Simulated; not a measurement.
# Sn2Ru: one candidate of a structure search, part 3 of 4

Where does this trial cell of Sn2Ru go when cell and atoms are let free?

DFT PBE, scalar-relativistic, plane waves, PAW. The steps go on from the part before.

## (4) Spin check on a coarse mesh

Contents of input.yaml:

```yaml
crystal:
  lattice:
    - [4.3927855124, 0.0, 0.0]
    - [-2.1963927562, 3.8042638471, 0.0]
    - [0.0, 0.0, 8.2866148891]
  atoms:
    - { symbol: Sn, position: [0.3333333333, 0.6666666667, 0.313139868] }
    - { symbol: Sn, position: [0.6666666667, 0.3333333333, 0.813139868] }
    - { symbol: Sn, position: [0.0, 0.0, 0.5578145715] }
    - { symbol: Sn, position: [0.0, 0.0, 0.0578145715] }
    - { symbol: Ru, position: [0.3333333333, 0.6666666667, 0.9842930806], spin: 1.0 }
    - { symbol: Ru, position: [0.6666666667, 0.3333333333, 0.4842930806], spin: 1.0 }
basis:
  ecutwfc: 420
kpoints:
  mp_grid: { grid: [6, 6, 2] }
hamiltonian:
  xc: pbe
scf:
  occupations: { method: gaussian, width: 0.1 }
  lower_state_search: "off"
output:
  forces: true
  stress: true
  eigenvalues: true
  populations: true
magnetization:
  spin_polarized: true
```

Command:

```bash
$ dft run input.yaml --threads 1 --pin off --max-ram 2560MiB --backend cpu --events-out ev --progress --plain --runs-dir out
```

Output, shortened:

```text
[...]
SCF converged after 16 iterations
Magnetization: 0.0000 μB (44.0000 up, 44.0000 down)
Absolute magnetization: 0.0000 μB (∫|ρ↑−ρ↓|, with the PAW one-centre terms)
Spin contamination: 0.0000 ħ² per cell (⟨S²⟩ above its minimum at these occupations)
[...]
        0.000000       0.000000       0.143404
  P = ⅓ Tr σ = -0.0064 GPa (-0.064 kbar)
--- Band table (eV; the first three rows and the last of 28) ---
[...]
--- Löwdin populations: 6 sites ---
  site symbol       q [e]    m [muB]
     0     Sn     13.9088    -0.0000
     1     Sn     13.9088    -0.0000
     2     Sn     13.7233    -0.0000
     3     Sn     13.7233    -0.0000
     4     Ru     16.2308     0.0000
     5     Ru     16.2308     0.0000
  spilling = 0.003118 (of n_electrons = 88.000000)
```

It took 14 s on 1 thread of AMD EPYC 9R45 (Zen 5), shared host; peak memory 0.49 GiB.

By site:

```csv
atom,Löwdin electrons
Sn1,13.91
Sn2,13.91
Sn3,13.72
Sn4,13.72
Ru5,16.23
Ru6,16.23
```

The Löwdin counts miss 0.27 of the 88 electrons, which the atomic orbitals do not span, so they are no charges.

The same cell is solved with trial moments on Ru. The largest site moment that stays is 0.00 μB and the cell's total 0.00 μB. The workflow keeps spin only above 0.25 μB on a site, so the next run goes without spin.

## (5) Full relaxation

The end of the coarse run is made exact in the group found at a tolerance of 0.06 Å and reduced to its primitive cell.

Contents of input.yaml:

```yaml
crystal:
  lattice:
    - [4.3927855124, 0.0, 0.0]
    - [-2.1963927562, 3.8042638471, 0.0]
    - [0.0, 0.0, 8.2866148891]
  atoms:
    - { symbol: Sn, position: [0.3333333333, 0.6666666667, 0.313139868] }
    - { symbol: Sn, position: [0.6666666667, 0.3333333333, 0.813139868] }
    - { symbol: Sn, position: [0.0, 0.0, 0.5578145715] }
    - { symbol: Sn, position: [0.0, 0.0, 0.0578145715] }
    - { symbol: Ru, position: [0.3333333333, 0.6666666667, 0.9842930806] }
    - { symbol: Ru, position: [0.6666666667, 0.3333333333, 0.4842930806] }
basis:
  ecutwfc: 420
kpoints:
  mp_grid: { grid: [12, 12, 6] }
hamiltonian:
  xc: pbe
scf:
  occupations: { method: gaussian, width: 0.1 }
output:
  forces: true
  stress: true
  eigenvalues: true
  write_density: true
  write_potential: true
  elf: true
  volumetric_format: npy
relax:
  adjacent_minimum: "off"
  f_tol: 0.01
  max_steps: 80
  cell: { stress_tol: 0.05 }
```

Command:

```bash
$ dft run input.yaml --threads 1 --pin off --max-ram 2560MiB --backend cpu --events-out ev --progress --plain --runs-dir out
```

Output:

```text
Warning: RAYON_NUM_THREADS=1 ignored (pool sized by the plan → 1); use --threads N
[... 9 set-up lines as earlier in the session ...]
Crystal: 6 atoms, lattice volume = 138.480 Å³
Basis set: ecut = 420 eV, 2733 PW (Γ), exchange–correlation on 60×60×120 points (8 copies of the dense FFT grid, shifted against one another)
Bands: 53, of which v1, the nominal top of the filled ones, is band 44 counted from 1 (43 counted from 0)
[... 1 set-up line as earlier in the session ...]
Space group: P63mc (ITA 186), of the structure as read, at distance tolerance 5.2e-5 Å
k-points: 76 of 864 (time reversal used)
[... 8 set-up lines as earlier in the session ...]
SCF iter   1: F=—  HF=-35853.444340 eV  |F-HF|=—  |Δ(HF+E_count)|=         —  Δρ=6.23e-3  dr2=3.83e-2  ethr=1.77e-3  ⟨swp⟩=6.8  Hψ=15181  notcnv=0  defer=6
preconditioner: auto → LDOS  [metal: Δε(μ)=0.007 eV  Ē_g=16.207 eV  σ=0.100 eV  W_gap=0.04  n_scr=36 (ndim 8)  ℏωp=26.8 eV  f_vac=0.014  D(μ)=4.95/eV (n_scr^D=36)  β→1.0]
SCF iter   2: F=—  HF=-35853.440839 eV  |F-HF|=—  |Δ(HF+E_count)|=   3.50e-3  Δρ=3.40e-3  dr2=8.16e-3  ethr=4.35e-5  ⟨swp⟩=2.4  Hψ=7971  notcnv=0  defer=11
SCF iter   3: F=—  HF=-35853.438239 eV  |F-HF|=—  |Δ(HF+E_count)|=   2.60e-3  Δρ=4.68e-4  dr2=2.83e-4  ethr=9.28e-6  ⟨swp⟩=2.0  Hψ=7150  notcnv=0  defer=11
SCF iter   4: F=—  HF=-35853.438221 eV  |F-HF|=—  |Δ(HF+E_count)|=   1.82e-5  Δρ=9.13e-5  dr2=9.46e-6  ethr=3.22e-7  ⟨swp⟩=2.2  Hψ=6548  notcnv=0  defer=11
SCF iter   5: F=—  HF=-35853.438240 eV  |F-HF|=—  |Δ(HF+E_count)|=   1.88e-5  Δρ=2.44e-5  dr2=6.60e-7  ethr=1.07e-8  ⟨swp⟩=2.0  Hψ=6937  notcnv=0  defer=11
SCF iter   6: F=-35853.438240 eV  HF=-35853.438240 eV  |F-HF|=1.32e-8  |Δ(HF+E_count)|=   3.64e-7  Δρ=7.68e-6  dr2=7.14e-8  ethr=1.14e-10  ⟨swp⟩=15.3  Hψ=31915  notcnv=0
SCF 1 converged in 6 iterations: F = -35853.438240 eV  dr2 = 7.14e-8
relax step   1: F+E_penalty+E_count = -35853.43824019 eV  Δ(F+E_penalty+E_count) = +0.000e0 eV  max|allowed force component| = 5.292e-3 eV/Å  Δτ_max = 0.0000 Å  P = +0.240 GPa  Ω = 138.480 Å³  (6 SCF iters, dr2 threshold 1.00e-7 eV, accepted)
Crystal: 6 atoms, lattice volume = 139.553 Å³
Basis set: ecut = 420 eV, 2745 PW (Γ), exchange–correlation on 60×60×120 points (8 copies of the dense FFT grid, shifted against one another)
[... 2 set-up lines as earlier in the session ...]
iter 1 solved again at ethr=5.07e-7 eV; its pass at ethr=3.10e-3 eV (dr2=4.46e-4 eV) is discarded
SCF iter   1: F=—  HF=-35853.438785 eV  |F-HF|=—  |Δ(HF+E_count)|=         —  Δρ=5.55e-4  dr2=3.90e-4  ethr=5.07e-7  ⟨swp⟩=2.9  Hψ=20881  notcnv=0
preconditioner: auto → LDOS  [metal: Δε(μ)=0.018 eV  Ē_g=16.166 eV  σ=0.100 eV  W_gap=0.10  n_scr=36 (ndim 8)  ℏωp=26.7 eV  f_vac=0.014  D(μ)=4.93/eV (n_scr^D=36)  β→1.0]
SCF iter   2: F=—  HF=-35853.438799 eV  |F-HF|=—  |Δ(HF+E_count)|=   1.40e-5  Δρ=3.37e-4  dr2=2.14e-4  ethr=4.43e-7  ⟨swp⟩=2.0  Hψ=7235  notcnv=0
SCF iter   3: F=—  HF=-35853.438736 eV  |F-HF|=—  |Δ(HF+E_count)|=   6.37e-5  Δρ=7.64e-5  dr2=8.66e-6  ethr=2.43e-7  ⟨swp⟩=2.0  Hψ=7225  notcnv=0
SCF iter   4: F=—  HF=-35853.438735 eV  |F-HF|=—  |Δ(HF+E_count)|=   5.84e-7  Δρ=1.94e-5  dr2=6.34e-7  ethr=9.84e-9  ⟨swp⟩=2.0  Hψ=6949  notcnv=0
SCF iter   5: F=-35853.438735 eV  HF=-35853.438735 eV  |F-HF|=1.50e-8  |Δ(HF+E_count)|=   4.57e-8  Δρ=6.80e-6  dr2=6.80e-8  ethr=6.82e-10  ⟨swp⟩=11.9  Hψ=30185  notcnv=0
SCF 2 converged in 5 iterations: F = -35853.438735 eV  dr2 = 6.80e-8
relax step   2: F+E_penalty+E_count = -35853.43873486 eV  Δ(F+E_penalty+E_count) = -4.947e-4 eV  max|allowed force component| = 7.272e-3 eV/Å  Δτ_max = 0.0057 Å  P = -0.310 GPa  Ω = 139.553 Å³  energy of the carried Pulay correction = -4.252e-4 eV  (5 SCF iters, dr2 threshold 6.00e-7 eV, accepted)
Crystal: 6 atoms, lattice volume = 139.093 Å³
iter 1 solved again at ethr=3.70e-8 eV; its pass at ethr=3.10e-3 eV (dr2=3.26e-5 eV) is discarded
SCF iter   1: F=—  HF=-35853.439401 eV  |F-HF|=—  |Δ(HF+E_count)|=         —  Δρ=1.87e-4  dr2=3.28e-5  ethr=3.70e-8  ⟨swp⟩=3.0  Hψ=18605  notcnv=0
preconditioner: auto → LDOS  [metal: Δε(μ)=0.017 eV  Ē_g=16.179 eV  σ=0.100 eV  W_gap=0.10  n_scr=36 (ndim 8)  ℏωp=26.7 eV  f_vac=0.014  D(μ)=4.92/eV (n_scr^D=36)  β→1.0]
SCF iter   2: F=—  HF=-35853.439424 eV  |F-HF|=—  |Δ(HF+E_count)|=   2.25e-5  Δρ=1.06e-4  dr2=1.94e-5  ethr=3.70e-8  ⟨swp⟩=2.0  Hψ=7233  notcnv=0
SCF iter   3: F=—  HF=-35853.439418 eV  |F-HF|=—  |Δ(HF+E_count)|=   6.10e-6  Δρ=2.25e-5  dr2=7.38e-7  ethr=2.21e-8  ⟨swp⟩=2.0  Hψ=7225  notcnv=0
SCF iter   4: F=-35853.439418 eV  HF=-35853.439418 eV  |F-HF|=1.59e-8  |Δ(HF+E_count)|=   4.04e-8  Δρ=5.76e-6  dr2=4.86e-8  ethr=3.22e-10  ⟨swp⟩=12.0  Hψ=30577  notcnv=0
SCF 3 converged in 4 iterations: F = -35853.439418 eV  dr2 = 4.86e-8
relax step   3: F+E_penalty+E_count = -35853.43941762 eV  Δ(F+E_penalty+E_count) = -6.828e-4 eV  max|allowed force component| = 3.437e-3 eV/Å  Δτ_max = 0.0024 Å  P = -0.049 GPa  Ω = 139.093 Å³  energy of the carried Pulay correction = -2.375e-4 eV  (4 SCF iters, dr2 threshold 2.83e-7 eV, accepted)
Crystal: 6 atoms, lattice volume = 138.996 Å³
Basis set: ecut = 420 eV, 2721 PW (Γ), exchange–correlation on 60×60×120 points (8 copies of the dense FFT grid, shifted against one another)
iter 1 solved again at ethr=1.77e-8 eV; its pass at ethr=3.10e-3 eV (dr2=1.56e-5 eV) is discarded
SCF iter   1: F=—  HF=-35853.439486 eV  |F-HF|=—  |Δ(HF+E_count)|=         —  Δρ=1.16e-4  dr2=8.95e-6  ethr=1.77e-8  ⟨swp⟩=3.0  Hψ=18442  notcnv=0
preconditioner: auto → LDOS  [metal: Δε(μ)=0.017 eV  Ē_g=16.181 eV  σ=0.100 eV  W_gap=0.10  n_scr=36 (ndim 8)  ℏωp=26.7 eV  f_vac=0.014  D(μ)=4.90/eV (n_scr^D=36)  β→1.0]
SCF iter   2: F=—  HF=-35853.439512 eV  |F-HF|=—  |Δ(HF+E_count)|=   2.59e-5  Δρ=4.85e-5  dr2=2.26e-6  ethr=1.02e-8  ⟨swp⟩=2.0  Hψ=7224  notcnv=0
SCF iter   3: F=—  HF=-35853.439511 eV  |F-HF|=—  |Δ(HF+E_count)|=   6.97e-7  Δρ=1.40e-5  dr2=3.20e-7  ethr=2.57e-9  ⟨swp⟩=2.0  Hψ=7224  notcnv=0
SCF iter   4: F=-35853.439511 eV  HF=-35853.439511 eV  |F-HF|=2.74e-9  |Δ(HF+E_count)|=   8.68e-8  Δρ=3.62e-6  dr2=1.42e-8  ethr=1.73e-11  ⟨swp⟩=7.6  Hψ=27021  notcnv=0
SCF 4 converged in 4 iterations: F = -35853.439511 eV  dr2 = 1.42e-8
relax step   4: F+E_penalty+E_count = -35853.43951090 eV  Δ(F+E_penalty+E_count) = -9.327e-5 eV  max|allowed force component| = 5.352e-3 eV/Å  Δτ_max = 0.0015 Å  P = +0.003 GPa  Ω = 138.996 Å³  energy of the carried Pulay correction = -1.960e-4 eV  (4 SCF iters, dr2 threshold 1.52e-8 eV, accepted)
[... 1 set-up line as earlier in the session ...]
iter 1 solved again at ethr=3.79e-8 eV; its pass at ethr=3.10e-3 eV (dr2=3.33e-5 eV) is discarded
SCF iter   1: F=—  HF=-35853.439682 eV  |F-HF|=—  |Δ(HF+E_count)|=         —  Δρ=1.32e-5  dr2=5.36e-8  ethr=3.79e-8  ⟨swp⟩=4.0  Hψ=27766  notcnv=0
preconditioner: auto → LDOS  [metal: Δε(μ)=0.017 eV  Ē_g=16.182 eV  σ=0.100 eV  W_gap=0.10  n_scr=36 (ndim 8)  ℏωp=26.7 eV  f_vac=0.014  D(μ)=4.90/eV (n_scr^D=36)  β→1.0]
SCF iter   2: F=—  HF=-35853.439710 eV  |F-HF|=—  |Δ(HF+E_count)|=   2.77e-5  Δρ=5.13e-6  dr2=1.69e-8  ethr=6.09e-11  ⟨swp⟩=2.2  Hψ=7425  notcnv=0
SCF iter   3: F=—  HF=-35853.439710 eV  |F-HF|=—  |Δ(HF+E_count)|=   6.86e-9  Δρ=8.46e-7  dr2=5.39e-10  ethr=1.92e-11  ⟨swp⟩=2.0  Hψ=7371  notcnv=0
SCF iter   4: F=-35853.439710 eV  HF=-35853.439710 eV  |F-HF|=2.91e-11  |Δ(HF+E_count)|=  4.51e-10  Δρ=2.08e-7  dr2=5.82e-11  ethr=1.00e-12  ⟨swp⟩=9.8  Hψ=22547  notcnv=0
SCF 5 converged in 4 iterations: F = -35853.439710 eV  dr2 = 5.82e-11
relax step   5: F+E_penalty+E_count = -35853.43970967 eV  Δ(F+E_penalty+E_count) = -1.988e-4 eV  max|allowed force component| = 5.263e-3 eV/Å  Δτ_max = 0.0000 Å  P = +0.003 GPa  Ω = 138.996 Å³  stress off target by 3.04e-2 GPa  SCF on the basis re-selected at this cell (its energy is not comparable with the rows above)  (4 SCF iters)
basis re-selected at this cell: Δ(F+E_penalty+E_count) = -1.988e-4 eV, ΔP = -0.001 GPa vs the last step (what re-selecting the basis moved, of the pressure what is left beyond the Pulay correction that the steps carried, after the strain that the cell walked since its last selection, with what the two solves' SCF thresholds leave and, on support functions, any second-order correction that the steps lacked; it is no measure of the basis error at this ecutwfc). This SCF's stress stands 3.04e-2 GPa from its target on what of the cell is left free (relax.cell.stress_tol is 5.00e-2 GPa) and its largest allowed force component is 5.26e-3 eV/Å (relax.f_tol is 1.00e-2 eV/Å): within both
SCF converged after 4 iterations
Free energy (F): -35853.439710 eV
Harris-Foulkes:  -35853.439710 eV  (|F-HF|=2.91e-11)
Internal energy: -35853.415196 eV  (E = F + TS)
E sigma→0 (E₀):  -35853.427453 eV
Entropy (-TS):   -0.024514 eV (-4.086 meV/atom)
Fermi energy:    12.434823 eV
--- Per-component energies (eV) ---
  E_band       = -643.041437
  E_kinetic    = 1783.795892
  E_local      = -7323.356380  (includes V_loc(G=0)·N_el)
  E_nonlocal   = 564.868552
  E_hartree    = 3536.239607
  E_xc         = -1909.260146
  E_vxc        = -860.512839  (∫ρ·V_xc dr)
  E_paw        = -23476.993140  (= ΣΔE_a)
  E_vpaw       = -1880.315740  (= ΣTr[D̂ρ^β])
  E_aug_tail   = -0.000354  (compensation charges beyond the density's cutoff)
  E_ewald      = -9028.709227
  E_smearing   = -0.024514  (= −TS)
  E_closure    = 0.000000  (closes the sum)
  Σ components = -35853.439710   (vs F -35853.439710, Δ=0.00e0)
--- Forces (eV/Å), atoms counted from 1 ---
  atom   1  Sn     0.00000000    -0.00000000     0.00425311
  atom   2  Sn     0.00000000     0.00000000     0.00425311
  atom   3  Sn     0.00000000    -0.00000000     0.00100934
  atom   4  Sn     0.00000000     0.00000000     0.00100934
  atom   5  Ru     0.00000000    -0.00000000    -0.00526359
  atom   6  Ru    -0.00000000     0.00000000    -0.00526359
  max |Σ_I F_I| component: 2.28e-6 eV/Å
--- Stress (GPa, compression-positive) ---
       -0.010861       0.000000       0.000000
        0.000000      -0.010861      -0.000000
        0.000000      -0.000000       0.030429
  P = ⅓ Tr σ = 0.0029 GPa (0.029 kbar)
--- Band table (eV; the first three rows and the last of 76) ---
  k-point 0: bands = ["-59.2637", "-59.2636", "-29.3615", "-29.3615", "-29.3615", "-29.3615", "-29.2764", "-29.2756", "-8.7991", "-8.7991", "-8.7984", "-8.7979", "-8.7979", "-8.7568", "-8.6949", "-8.6949", "-8.6731", "-8.6731", "-8.6667", "-8.6667", "-8.6600", "-8.6324", "-8.6324", "-8.6298", "-8.6100", "-8.6100", "-8.5307", "-8.5307", "2.1131", "3.8401", "4.7075", "8.3388", "9.2378", "9.2378", "9.6227", "9.6227", "10.2349", "11.1216", "11.1216", "11.3850", "11.3850", "11.3980", "13.9003", "13.9003", "14.4144", "14.6988", "15.4139", "15.8187", "15.8187", "16.2774", "16.2774", "16.3796", "17.6863"]
  k-point 1: bands = ["-59.2637", "-59.2636", "-29.3615", "-29.3615", "-29.3615", "-29.3615", "-29.2764", "-29.2756", "-8.7982", "-8.7982", "-8.7972", "-8.7972", "-8.7961", "-8.7603", "-8.6992", "-8.6992", "-8.6763", "-8.6763", "-8.6666", "-8.6666", "-8.6573", "-8.6314", "-8.6314", "-8.6313", "-8.6015", "-8.6015", "-8.5344", "-8.5344", "2.1733", "3.5173", "5.1144", "8.0429", "9.2592", "9.2592", "9.5912", "9.5912", "10.4366", "11.1414", "11.1414", "11.3716", "11.3716", "11.3863", "13.9813", "13.9813", "14.1859", "14.4387", "15.5106", "15.5106", "15.7550", "16.5216", "16.5216", "16.8004", "17.5670"]
  k-point 2: bands = ["-59.2636", "-59.2636", "-29.3615", "-29.3615", "-29.3615", "-29.3615", "-29.2763", "-29.2758", "-8.7962", "-8.7962", "-8.7958", "-8.7958", "-8.7895", "-8.7692", "-8.7038", "-8.7038", "-8.6915", "-8.6915", "-8.6550", "-8.6550", "-8.6505", "-8.6358", "-8.6354", "-8.6354", "-8.5821", "-8.5821", "-8.5452", "-8.5452", "2.3528", "3.0466", "5.8306", "7.3877", "9.3203", "9.3203", "9.5104", "9.5104", "10.8145", "11.1948", "11.1948", "11.3209", "11.3301", "11.3301", "13.9044", "14.0511", "14.2172", "14.2172", "15.0360", "15.0360", "16.3761", "16.8341", "16.8341", "17.3253", "17.3426"]
  k-point 75: bands = ["-59.2635", "-59.2635", "-29.3636", "-29.3636", "-29.3626", "-29.3626", "-29.2755", "-29.2755", "-8.7861", "-8.7861", "-8.7684", "-8.7684", "-8.7384", "-8.7384", "-8.6985", "-8.6985", "-8.6838", "-8.6838", "-8.6755", "-8.6755", "-8.6627", "-8.6627", "-8.6338", "-8.6338", "-8.6116", "-8.6116", "-8.5811", "-8.5811", "5.1312", "5.1312", "5.3536", "5.3536", "8.4363", "8.4363", "9.4221", "9.4221", "10.3153", "10.3153", "10.5410", "10.5410", "11.5349", "11.5349", "11.7702", "11.7702", "12.5581", "12.5581", "13.6193", "13.6193", "15.0628", "15.0628", "18.3386", "18.3386", "19.6767"]
--- Relaxed structure (4 steps of the walk, 4 accepted, 1 SCFs on fresh bases) ---
  F+E_penalty+E_count = -35853.43970967 eV   max|allowed force component| = 5.263e-3 eV/Å   (the final SCF, on the basis selected at the relaxed cell)
  cell:  # Å, volume = 138.9962 Å³
    - [4.386030440432608, 2.616402398145307e-33, -1.5262347322514287e-33]
    - [-2.193015220216304, 3.7984137831864886, 3.718113712120212e-19]
    - [-1.2339049452328077e-33, 8.098958874697902e-19, 8.34312711752358]
  atoms:
    - { symbol: Sn, position: [0.3333333333333333, 0.6666666666666666, 0.3125114355489936] }
    - { symbol: Sn, position: [0.6666666666666666, 0.3333333333333333, 0.8125114355489936] }
    - { symbol: Sn, position: [3.701458508020805e-21, 7.402917016042092e-21, 0.5579982411404419] }
    - { symbol: Sn, position: [3.701458508014803e-21, 7.402917016028788e-21, 0.05799824114044189] }
    - { symbol: Ru, position: [0.3333333333333333, 0.6666666666666666, 0.9847378434105646] }
    - { symbol: Ru, position: [0.6666666666666666, 0.3333333333333333, 0.4847378434105646] }
```

Run time: 96 s. Hardware: 1 thread of AMD EPYC 9R45 (Zen 5), shared host; peak memory 0.7 GiB.

Step by step:

```csv
step,energy from step 1 (eV/cell),largest force component (eV/Å),pressure (GPa),volume (Å³)
1,0.0000,0.0053,0.24,138.48
2,-0.0005,0.0073,-0.31,139.55
3,-0.0012,0.0034,-0.05,139.09
4,-0.0013,0.0054,0.00,139.00
5,-0.0015,0.0053,0.00,139.00
```

Step 1 is the start. Step 5 repeats the geometry before it on a plane-wave basis chosen anew for that cell, so its energy need not be comparable with the rows above.

|  | before | after | change |
| --- | --- | --- | --- |
| a (Å) | 4.393 | 4.386 | -0.2 % |
| b (Å) | 4.393 | 4.386 | -0.2 % |
| c (Å) | 8.287 | 8.343 | +0.7 % |
| volume (Å³/atom) | 23.08 | 23.17 | +0.4 % |
| shortest distance (Å) | 2.608 | 2.605 | -0.1 % |
| space group (0.01 Å) | P6_3mc | P6_3mc | same |

The run keeps the 12 symmetry operations of the start, so it could not have lowered the symmetry.

Density in a lattice plane of the grid's cell (edges 4.39 and 8.34 Å, at 0.333 of the third edge), which holds Sn and Ru.

Values in e/Å³, 12 rows by 6 columns:
```
 0.21  0.25  0.21  0.35  0.94  0.36
 0.16  0.10  0.17  1.57 13.24  1.70
 0.11  0.06  0.11  0.79  4.73  0.83
 0.11  0.10  0.11  0.23  0.39  0.23
 0.20  0.20  0.20  0.49  1.86  0.51
 0.25  0.21  0.26  2.60  9.89  2.75
 0.21  0.18  0.21  1.01  5.11  1.07
 0.16  0.21  0.17  0.16  0.22  0.16
 0.11  0.17  0.11  0.06  0.04  0.06
 0.11  0.19  0.11  0.04  0.02  0.04
 0.20  0.35  0.20  0.06  0.03  0.06
 0.25  0.45  0.26  0.11  0.10  0.12
```
Columns run along the first of these edges and rows up along the second, over one cell in 6 and 12 even steps from the bottom left corner. Atoms in the plane (fractional): Sn at (0.67, 0.81), Ru at (0.67, 0.48).

ELF in the same plane.

Values, 12 rows by 6 columns:
```
0.34 0.32 0.34 0.32 0.30 0.32
0.39 0.25 0.38 0.25 0.00 0.24
0.28 0.11 0.28 0.30 0.09 0.30
0.31 0.25 0.31 0.41 0.39 0.41
0.38 0.33 0.38 0.25 0.48 0.26
0.34 0.32 0.33 0.56 0.32 0.55
0.34 0.35 0.34 0.36 0.66 0.37
0.39 0.32 0.38 0.26 0.19 0.26
0.28 0.32 0.28 0.15 0.11 0.15
0.31 0.42 0.30 0.07 0.02 0.07
0.38 0.40 0.38 0.13 0.03 0.13
0.34 0.37 0.33 0.23 0.22 0.23
```
Columns run along the first of these edges and rows up along the second, over one cell in 6 and 12 even steps from the bottom left corner. Atoms in the plane (fractional): Sn at (0.67, 0.81), Ru at (0.67, 0.48).

Both are smooth fields of the valence electrons: close to the nuclei they are not physical.

## (6) Changing settings: occupations.method methfessel_paxton, occupations.width 0.2

Contents of input.yaml:

```yaml
crystal:
  lattice:
    - [4.3860304404, 0.0, 0.0]
    - [-2.1930152202, 3.7984137832, 0.0]
    - [0.0, 0.0, 8.3431271175]
  atoms:
    - { symbol: Sn, position: [0.3333333333, 0.6666666667, 0.3125114355] }
    - { symbol: Sn, position: [0.6666666667, 0.3333333333, 0.8125114355] }
    - { symbol: Sn, position: [0.0, 0.0, 0.5579982411] }
    - { symbol: Sn, position: [0.0, 0.0, 0.0579982411] }
    - { symbol: Ru, position: [0.3333333333, 0.6666666667, 0.9847378434] }
    - { symbol: Ru, position: [0.6666666667, 0.3333333333, 0.4847378434] }
basis:
  ecutwfc: 420
kpoints:
  mp_grid: { grid: [12, 12, 6] }
hamiltonian:
  xc: pbe
scf:
  occupations: { method: methfessel_paxton, width: 0.2 }
output:
  forces: true
  eigenvalues: true
  stress: true
```

Command:

```bash
$ dft run input.yaml --threads 1 --pin off --max-ram 2560MiB --backend cpu --events-out ev --progress --plain --runs-dir out
```

Output, shortened:

```text
Warning: RAYON_NUM_THREADS=1 ignored (pool sized by the plan → 1); use --threads N
[...]
[... 4 set-up lines as earlier in the session ...]
[...]
Crystal: 6 atoms, lattice volume = 138.996 Å³
[...]
  atom   3  Sn    -0.00000000     0.00000000    -0.00181990
  atom   4  Sn     0.00000000    -0.00000000    -0.00181990
  atom   5  Ru    -0.00000000     0.00000000    -0.00655901
  atom   6  Ru     0.00000000    -0.00000000    -0.00655901
[...]
--- Stress (GPa, compression-positive) ---
       -0.014414      -0.000000       0.000000
       -0.000000      -0.014414       0.000000
       -0.000000       0.000000      -0.001112
  P = ⅓ Tr σ = -0.0100 GPa (-0.100 kbar)
--- Band table (eV; the first three rows and the last of 76) ---
[...]
```

Wall time 15 s (1 thread of AMD EPYC 9R45 (Zen 5), shared host); peak memory 0.66 GiB.

```csv
run,ending,energy change,pressure (GPa),gap (eV),force (eV/Å),cycles,time
step 5,converged,0,0.0,0.00,0.01,-,96 s
variant,converged,0.0 meV/atom (σ→0),0.0,0.00,0.01,6,15 s
```

Changing the smearing leaves the energy as it was (0.0 meV/atom).

(Continued in part 4 of 4.)
